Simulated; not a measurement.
# BaSi3 (AuCu3 type): a single-point run

The task is a single-point run on BaSi3 (AuCu3 type). The structure is shown as the input types it.

Computed with an electronic-structure code (DFT PBEsol, scalar-relativistic, plane waves, PAW, unless a step's input says otherwise).

## (1) The structure to begin with

Symmetry: Pm-3m, No. 221, cubic system. The conventional cell has a = 8.342 Å, b = 8.342 Å, c = 8.342 Å, α = 90.00°, β = 90.00°, γ = 90.00°.

Coordinates:

```xyz
4
Lattice="8.3418 0.0000 0.0000 0.0000 8.3418 0.0000 0.0000 0.0000 8.3418" Properties=species:S:1:pos:R:3 pbc="T T T"
Ba    0.0000    0.0000    0.0000
Si    0.0000    4.1709    4.1709
Si    4.1709    4.1709    0.0000
Si    4.1709    0.0000    4.1709
```

## (2) The run

input.yaml reads:

```yaml
crystal:
  lattice:
    - [8.34182065, 0.0, 0.0]
    - [0.0, 8.34182065, 0.0]
    - [0.0, 0.0, 8.34182065]
  atoms:
    - { symbol: Ba, position: [0.0, 0.0, 0.0] }
    - { symbol: Si, position: [0.0, 0.5, 0.5] }
    - { symbol: Si, position: [0.5, 0.5, 0.0] }
    - { symbol: Si, position: [0.5, 0.0, 0.5] }
basis:
  ecutwfc: 420
  ecutrho_ratio: 4
kpoints:
  mp_grid: { grid: [8, 8, 8] }
hamiltonian:
  xc: pbesol
scf:
  occupations: { method: gaussian, width: 0.05 }
  max_iter: 100
output:
  forces: true
  stress: true
```

Launch:

```console
$ dft run input.yaml --threads 4 --pin off --max-ram 4096MiB --backend cpu --events-out ev --progress --plain --runs-dir out
```

Q: Will this input give a usable result? If not, why, and what should change?

This run ends as converged. Convergence says nothing about whether the input makes sense.

A unit slip: numbers in bohr are taken as ångström. The shortest distance in the input is 5.90 Å, between atoms 1 (Ba) and 2 (Si).

What to do: divide the lengths by 1.8897.

The run behind this (4 atoms in its input) took 12 s (wall time) on 4 threads (processor not recorded). The program was a development build.
